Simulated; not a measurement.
# Hg3Os: a trial structure relaxed, part 3 of 3

Where does Hg3Os go from the start given, Ni3Sn (D0_19) type (P6_3/mmc, No. 194)?

DFT PBE, scalar-relativistic, plane waves, PAW. Earlier steps stand in the parts before.

## 4. Relaxing cell and atoms (candidate A)

input.yaml reads:

```yaml
crystal:
  lattice:
    - [5.9265922351, 0.0, 0.0]
    - [-2.9632961175, 5.1325794335, 0.0]
    - [0.0, 0.0, 5.1112389787]
  atoms:
    - { symbol: Hg, position: [0.8294097851, 0.6588195702, 0.25] }
    - { symbol: Hg, position: [0.1705902149, 0.8294097851, 0.75] }
    - { symbol: Hg, position: [0.3411804298, 0.1705902149, 0.25] }
    - { symbol: Hg, position: [0.1705902149, 0.3411804298, 0.75] }
    - { symbol: Hg, position: [0.8294097851, 0.1705902149, 0.25] }
    - { symbol: Hg, position: [0.6588195702, 0.8294097851, 0.75] }
    - { symbol: Os, position: [0.3333333333, 0.6666666667, 0.25] }
    - { symbol: Os, position: [0.6666666667, 0.3333333333, 0.75] }
basis:
  ecutwfc: 420
kpoints:
  mp_grid: { grid: [6, 6, 8] }
hamiltonian:
  xc: pbe
scf:
  occupations: { method: gaussian, width: 0.1 }
output:
  forces: true
  stress: true
  eigenvalues: true
  write_density: true
  write_potential: true
  elf: true
  volumetric_format: npy
relax:
  adjacent_minimum: "off"
  f_tol: 0.01
  max_steps: 80
  cell: { stress_tol: 0.05 }
```

Launch:

```bash
> dft run input.yaml --threads 1 --pin off --max-ram 2560MiB --backend cpu --events-out ev --progress --plain --runs-dir out
```

What it wrote:

```text
Warning: RAYON_NUM_THREADS=1 ignored (pool sized by the plan → 1); use --threads N
Engine: dft, x86_64-unknown-linux-gnu
Pseudopotentials: kind: paw
Pseudopotential: Hg, paw, valence charge 20, recommended cutoff 420 eV (normal), Hg.paw
Pseudopotential: Os, paw, valence charge 16, recommended cutoff 420 eV (normal), Os.paw
Functional definition: PBE
  parameter kappa = 0.804
  parameter beta = 0.06672455060314922
  exchange = pbe_x(kappa = kappa, mu = beta*pi^2/3)
  correlation = pbe_c(beta = beta)
Crystal: 8 atoms, lattice volume = 155.477 Å³
Basis set: ecut = 420 eV, 3041 PW (Γ), exchange–correlation on 80×80×72 points (8 copies of the dense FFT grid, shifted against one another)
Bands: 92, of which v1, the nominal top of the filled ones, is band 76 counted from 1 (75 counted from 0)
Symmetry: 24 space group operations
Space group: P63/mmc (ITA 194), of the structure as read, at distance tolerance 5.4e-5 Å
k-points: 35 of 288
Non-local potential: Hg, projectors of the file, l = 0: 3, l = 1: 2, l = 2: 2, l = 3: 1
Non-local potential: Os, projectors of the file, l = 0: 3, l = 1: 2, l = 2: 2, l = 3: 1
PAW form: soft (Blöchl's): semilocal exchange-correlation on the pseudo side does not see the compensation charge
PAW one-centre angular grid: Hg, 590 points (default); XC on 64 Gauss nodes
PAW one-centre angular grid: Os, 590 points (default); XC on 64 Gauss nodes
Initial density: superposition of atomic densities (neutral atoms: chi_scale 0, normalization atom), corrected by the library's trained network
Initial wavefunctions: pseudopotential atomic-orbital guess
Functional: x = pbe(κ = 0.804, μ = 0.2195149727645171), c = pbe(β = 0.06672455060314922)
SCF iter   1: F=—  HF=-105643.121728 eV  |F-HF|=—  |Δ(HF+E_count)|=         —  Δρ=3.56e-3  dr2=4.35e-2  ethr=1.77e-3  ⟨swp⟩=5.4  Hψ=10392  notcnv=0  defer=116
preconditioner: auto → Kerker (q_TF=auto, 2.718 Å⁻¹)  [metal: Δε(μ)=0.045 eV  Ē_g=10.578 eV  σ=0.100 eV  W_gap=0.25  n_scr=46 (ndim 8)  ℏωp=27.9 eV  f_vac=0.000  D(μ)=4.54/eV (n_scr^D=26)]
SCF iter   2: F=—  HF=-105643.123196 eV  |F-HF|=—  |Δ(HF+E_count)|=   1.47e-3  Δρ=2.13e-3  dr2=1.84e-2  ethr=2.86e-5  ⟨swp⟩=1.6  Hψ=3800  notcnv=0  defer=124
SCF iter   3: F=—  HF=-105643.120632 eV  |F-HF|=—  |Δ(HF+E_count)|=   2.56e-3  Δρ=4.54e-4  dr2=6.45e-4  ethr=1.21e-5  ⟨swp⟩=2.1  Hψ=4330  notcnv=0  defer=124
SCF iter   4: F=—  HF=-105643.120523 eV  |F-HF|=—  |Δ(HF+E_count)|=   1.09e-4  Δρ=1.46e-4  dr2=5.16e-5  ethr=4.24e-7  ⟨swp⟩=2.0  Hψ=4293  notcnv=0  defer=124
SCF iter   5: F=—  HF=-105643.120519 eV  |F-HF|=—  |Δ(HF+E_count)|=   4.81e-6  Δρ=4.16e-5  dr2=2.97e-6  ethr=3.40e-8  ⟨swp⟩=2.0  Hψ=4447  notcnv=0  defer=124
SCF iter   6: F=—  HF=-105643.120520 eV  |F-HF|=—  |Δ(HF+E_count)|=   8.59e-7  Δρ=9.79e-6  dr2=1.49e-7  ethr=1.95e-9  ⟨swp⟩=2.0  Hψ=4459  notcnv=0  defer=124
SCF iter   7: F=-105643.120520 eV  HF=-105643.120520 eV  |F-HF|=1.89e-10  |Δ(HF+E_count)|=   3.39e-8  Δρ=2.88e-6  dr2=1.19e-8  ethr=6.58e-11  ⟨swp⟩=12.9  Hψ=21154  notcnv=0
SCF 1 converged in 7 iterations: F = -105643.120520 eV  dr2 = 1.19e-8
relax step   1: F+E_penalty+E_count = -105643.12051955 eV  Δ(F+E_penalty+E_count) = +0.000e0 eV  max|allowed force component| = 2.873e-2 eV/Å  Δτ_max = 0.0000 Å  P = -0.114 GPa  Ω = 155.477 Å³  (7 SCF iters, dr2 threshold 1.00e-7 eV, accepted)
[... from here on, the SCF cycles and remarks between the steps are left out ...]
relax step   2: F+E_penalty+E_count = -105643.13551351 eV  Δ(F+E_penalty+E_count) = -1.499e-2 eV  max|allowed force component| = 1.461e-2 eV/Å  Δτ_max = 0.0064 Å  P = +0.200 GPa  Ω = 154.758 Å³  energy of the carried Pulay correction = +2.522e-4 eV  (6 SCF iters, dr2 threshold 8.00e-7 eV, accepted)
relax step   3: F+E_penalty+E_count = -105643.10729651 eV  Δ(F+E_penalty+E_count) = +2.822e-2 eV  max|allowed force component| = 3.242e-1 eV/Å  Δτ_max = 0.0107 Å  P = -1.456 GPa  Ω = 156.525 Å³  energy of the carried Pulay correction = -3.652e-4 eV  (6 SCF iters, dr2 threshold 6.97e-7 eV, rejected (line search))
relax step   4: F+E_penalty+E_count = -105643.14468524 eV  Δ(F+E_penalty+E_count) = -9.172e-3 eV  max|allowed force component| = 4.040e-3 eV/Å  Δτ_max = 0.0044 Å  P = -0.025 GPa  Ω = 154.843 Å³  energy of the carried Pulay correction = +2.225e-4 eV  (9 SCF iters, accepted)
relax step   5: F+E_penalty+E_count = -105643.14495579 eV  Δ(F+E_penalty+E_count) = -2.706e-4 eV  max|allowed force component| = 6.965e-3 eV/Å  Δτ_max = 0.0018 Å  P = +0.055 GPa  Ω = 154.748 Å³  energy of the carried Pulay correction = +2.558e-4 eV  (6 SCF iters, dr2 threshold 4.22e-8 eV, accepted)
relax step   6: F+E_penalty+E_count = -105643.14495400 eV  Δ(F+E_penalty+E_count) = +1.793e-6 eV  max|allowed force component| = 2.399e-5 eV/Å  Δτ_max = 0.0005 Å  P = -0.004 GPa  Ω = 154.818 Å³  energy of the carried Pulay correction = +2.310e-4 eV  (6 SCF iters, accepted)
relax step   7: F+E_penalty+E_count = -105643.14468309 eV  Δ(F+E_penalty+E_count) = +2.709e-4 eV  max|allowed force component| = 5.860e-5 eV/Å  Δτ_max = 0.0000 Å  P = -0.007 GPa  Ω = 154.818 Å³  stress off target by 8.92e-3 GPa  SCF on the basis re-selected at this cell (its energy is not comparable with the rows above)  (9 SCF iters)
basis re-selected at this cell: Δ(F+E_penalty+E_count) = +2.709e-4 eV, ΔP = -0.002 GPa vs the last step (what re-selecting the basis moved, of the pressure what is left beyond the Pulay correction that the steps carried, after the strain that the cell walked since its last selection, with what the two solves' SCF thresholds leave and, on support functions, any second-order correction that the steps lacked; it is no measure of the basis error at this ecutwfc). The dense FFT grid was sized anew with the basis: this SCF ran on 45×45×36 points, the steps before it on 40×40×36, so part of this shift can come from that change (see relax.cell in the input reference). This SCF's stress stands 8.92e-3 GPa from its target on what of the cell is left free (relax.cell.stress_tol is 5.00e-2 GPa) and its largest allowed force component is 5.86e-5 eV/Å (relax.f_tol is 1.00e-2 eV/Å): within both
SCF converged after 9 iterations
Free energy (F): -105643.144683 eV
Harris-Foulkes:  -105643.144683 eV  (|F-HF|=2.91e-11)
Internal energy: -105643.126005 eV  (E = F + TS)
E sigma→0 (E₀):  -105643.135344 eV
Entropy (-TS):   -0.018678 eV (-2.335 meV/atom)
Fermi energy:    18.689879 eV
--- Per-component energies (eV) ---
  E_band       = -2230.059827
  E_kinetic    = 4753.035072
  E_local      = -15436.127148  (includes V_loc(G=0)·N_el)
  E_nonlocal   = 423.881025
  E_hartree    = 6613.740335
  E_xc         = -1856.840103
  E_vxc        = -2143.442424  (∫ρ·V_xc dr)
  E_paw        = -77683.816162  (= ΣΔE_a)
  E_vpaw       = -3054.892385  (= ΣTr[D̂ρ^β])
  E_aug_tail   = 0.005365  (compensation charges beyond the density's cutoff)
  E_ewald      = -22457.004388
  E_smearing   = -0.018678  (= −TS)
  E_closure    = -0.000000  (closes the sum)
  Σ components = -105643.144683   (vs F -105643.144683, Δ=0.00e0)
--- Forces (eV/Å), atoms counted from 1 ---
  atom   1  Hg    -0.00000000    -0.00005860    -0.00000000
  atom   2  Hg     0.00005075    -0.00002930     0.00000000
  atom   3  Hg     0.00005075     0.00002930     0.00000000
  atom   4  Hg     0.00000000     0.00005860     0.00000000
  atom   5  Hg    -0.00005075     0.00002930    -0.00000000
  atom   6  Hg    -0.00005075    -0.00002930     0.00000000
  atom   7  Os     0.00000000     0.00000000     0.00000000
  atom   8  Os     0.00000000    -0.00000000    -0.00000000
  max |Σ_I F_I| component: 1.62e-17 eV/Å
--- Stress (GPa, compression-positive) ---
       -0.008920      -0.000000       0.000000
       -0.000000      -0.008920       0.000000
        0.000000       0.000000      -0.002171
  P = ⅓ Tr σ = -0.0067 GPa (-0.067 kbar)
--- Band table (eV; the first three rows and the last of 35) ---
  k-point 0: bands = ["-96.5727", "-96.5707", "-96.5700", "-96.5700", "-96.5691", "-96.5691", "-66.4229", "-66.4229", "-45.0887", "-45.0785", "-45.0409", "-45.0409", "-45.0351", "-45.0351", "-45.0274", "-45.0090", "-45.0090", "-45.0062", "-45.0062", "-44.9993", "-44.9958", "-44.9958", "-44.9850", "-44.9850", "-44.9812", "-44.9787", "-25.9431", "-25.9431", "-25.9412", "-25.9412", "-25.8039", "-25.8019", "8.4780", "9.7880", "9.8904", "10.0791", "10.0791", "10.1230", "10.1537", "10.2835", "10.2835", "10.6161", "10.6161", "11.1133", "11.1801", "11.1801", "11.3378", "11.3416", "11.4552", "11.4552", "11.7204", "11.7204", "11.7744", "11.7744", "12.0378", "12.0378", "12.2080", "12.2080", "12.2462", "12.2462", "12.7363", "12.7683", "12.8745", "14.5502", "15.5286", "15.6370", "15.6370", "16.0230", "16.0230", "16.8127", "17.7014", "17.7014", "17.9366", "17.9366", "18.9019", "18.9019", "18.9428", "19.4461", "19.6235", "19.6235", "20.7084", "22.6300", "22.6300", "22.9536", "22.9536", "23.2700", "24.2043", "24.2043", "24.6124", "25.2922", "26.4061", "27.2835"]
[... 3 lines left out ...]
--- Relaxed structure (6 steps of the walk, 5 accepted, 1 SCFs on fresh bases) ---
  F+E_penalty+E_count = -105643.14468309 eV   max|allowed force component| = 5.860e-5 eV/Å   (the final SCF, on the basis selected at the relaxed cell)
  cell:  # Å, volume = 154.8182 Å³
    - [6.014785565896977, -2.9296968602792096e-11, 0.0]
    - [-3.007392782923116, 5.208957098397391, 0.0]
    - [0.0, 0.0, 4.941411778861091]
  atoms:
    - { symbol: Hg, position: [0.8282287034704776, 0.6564574069409551, 0.24999999999999997] }
    - { symbol: Hg, position: [0.17177129652952225, 0.8282287034704774, 0.7499999999999998] }
    - { symbol: Hg, position: [0.3435425930590448, 0.17177129652952236, 0.24999999999999997] }
    - { symbol: Hg, position: [0.17177129652952233, 0.3435425930590447, 0.7499999999999998] }
    - { symbol: Hg, position: [0.8282287034704776, 0.1717712965295224, 0.24999999999999997] }
    - { symbol: Hg, position: [0.6564574069409551, 0.8282287034704773, 0.7499999999999998] }
    - { symbol: Os, position: [0.3333333333333332, 0.6666666666666666, 0.24999999999999997] }
    - { symbol: Os, position: [0.6666666666666667, 0.3333333333333333, 0.7499999999999998] }
```

Run time: 2.8 min. Hardware: 1 thread of Intel Xeon Platinum 8375C at 2.90GHz (Ice Lake), shared host; peak memory 0.72 GiB.

Step by step:

```
step  energy from step 1 (eV/cell)  largest force component (eV/Å)  pressure (GPa)  volume (Å³)
   1                        0.0000                          0.0287           -0.11       155.48
   2                       -0.0150                          0.0146            0.20       154.76
   3                        0.0132                          0.3242           -1.46       156.52
   4                       -0.0242                          0.0040           -0.03       154.84
   5                       -0.0244                          0.0070            0.06       154.75
   6                       -0.0244                          0.0000            0.00       154.82
   7                       -0.0242                          0.0001           -0.01       154.82
```

Step 1 is the start. Step 7 repeats the geometry before it on a plane-wave basis chosen anew for that cell, so its energy need not be comparable with the rows above. Step 3 was tried and not accepted.

|  | before | after | change |
| --- | --- | --- | --- |
| a (Å) | 5.927 | 6.015 | +1.5 % |
| b (Å) | 5.927 | 6.015 | +1.5 % |
| c (Å) | 5.111 | 4.941 | -3.3 % |
| volume (Å³/atom) | 19.43 | 19.35 | -0.4 % |
| shortest distance (Å) | 2.894 | 2.915 | +0.8 % |
| space group (0.01 Å) | P6_3/mmc | P6_3/mmc | same |

Forces and stress were held to the start's 24 operations: a distortion of lower symmetry was not tested.

Density in a lattice plane of the grid's cell (edges 6.01 and 6.01 Å, at 0.250 of the third edge), which holds Hg and Os.

Values in e/Å³, 12 rows by 12 columns:
```
 0.20  0.19  0.23  0.27  0.26  0.27  0.27  0.25  0.26  0.24  0.19  0.21
 0.62  0.23  0.18  0.28  0.77  1.35  0.72  0.27  0.18  0.24  0.69  1.22
 1.30  0.27  0.28  1.46  5.62  5.65  1.39  0.27  0.27  1.55  6.90  6.68
 0.76  0.26  0.77  5.62  7.86  5.62  0.80  0.26  0.87  7.76 16.09  7.78
 0.28  0.27  1.35  5.65  5.62  1.37  0.28  0.28  1.95  8.81  8.91  2.02
 0.18  0.27  0.72  1.39  0.80  0.28  0.18  0.28  1.01  2.24  1.14  0.31
 0.28  0.25  0.27  0.27  0.26  0.28  0.28  0.26  0.29  0.30  0.25  0.28
 0.77  0.26  0.18  0.27  0.87  1.95  1.01  0.29  0.18  0.32  1.11  1.89
 1.30  0.24  0.24  1.55  7.76  8.81  2.24  0.30  0.32  2.35  8.95  7.59
 0.62  0.19  0.69  6.90 16.09  8.91  1.14  0.25  1.11  8.95 16.25  6.90
 0.20  0.21  1.22  6.68  7.78  2.02  0.31  0.28  1.89  7.59  6.90  1.42
 0.12  0.20  0.62  1.30  0.76  0.28  0.18  0.28  0.77  1.30  0.62  0.20
```
Columns run along the first of these edges and rows up along the second, over one cell in 12 and 12 even steps from the bottom left corner. Atoms in the plane (fractional): Hg at (0.83, 0.66), Hg at (0.34, 0.17), Hg at (0.83, 0.17), Os at (0.33, 0.67).

ELF in the same plane.

Values, 12 rows by 12 columns:
```
0.19 0.16 0.21 0.25 0.28 0.23 0.24 0.28 0.25 0.20 0.16 0.19
0.31 0.21 0.25 0.26 0.31 0.42 0.30 0.26 0.25 0.21 0.32 0.39
0.38 0.25 0.26 0.43 0.67 0.68 0.42 0.26 0.25 0.38 0.52 0.52
0.32 0.28 0.31 0.67 0.35 0.67 0.32 0.28 0.32 0.53 0.73 0.53
0.26 0.23 0.42 0.68 0.67 0.42 0.24 0.26 0.41 0.55 0.55 0.41
0.23 0.24 0.30 0.42 0.32 0.24 0.23 0.22 0.35 0.42 0.35 0.23
0.26 0.28 0.26 0.26 0.28 0.26 0.22 0.18 0.20 0.20 0.18 0.22
0.32 0.25 0.25 0.25 0.32 0.41 0.35 0.20 0.16 0.21 0.36 0.41
0.38 0.20 0.21 0.38 0.53 0.55 0.42 0.20 0.21 0.42 0.55 0.53
0.31 0.16 0.32 0.52 0.73 0.55 0.35 0.18 0.36 0.55 0.74 0.52
0.19 0.19 0.39 0.52 0.53 0.41 0.23 0.22 0.41 0.53 0.52 0.39
0.13 0.19 0.31 0.38 0.32 0.26 0.23 0.26 0.32 0.38 0.31 0.19
```
Columns run along the first of these edges and rows up along the second, over one cell in 12 and 12 even steps from the bottom left corner. Atoms in the plane (fractional): Hg at (0.83, 0.66), Hg at (0.34, 0.17), Hg at (0.83, 0.17), Os at (0.33, 0.67).

Both are smooth fields of the valence electrons: close to the nuclei they are not physical.

## 5. Results

This closing draws on all 3 parts.

Formation energies count from the elements, computed with the same settings in runs not shown here.

Rows marked E are candidates relaxed earlier by the same steps.

| candidate | start | space group at the end | atoms | volume (Å³/atom) | energy above the lowest (meV/atom) | gap on the mesh (eV) | formation energy (eV/atom) |
| --- | --- | --- | --- | --- | --- | --- | --- |
| A | Ni3Sn (D0_19) type (P6_3/mmc, No. 194) | P6_3/mmc | 8 | 19.35 | 0.0 | 0.00 | +0.826 |
| E1 | ReO3 type (Pm-3m, No. 221) | Pm-3m | 4 | 36.95 | 6.1 | 0.00 | +0.832 |

**Reading.** A (P6_3/mmc) is lowest, 6 meV/atom under E1. The ranking holds among these candidates alone. The lowest formation energy here, +0.83 eV/atom, is positive, so the elements lie lower than the structures tried; another structure of the compound can lie lower. Spin-orbit coupling is left out for Hg, Os.
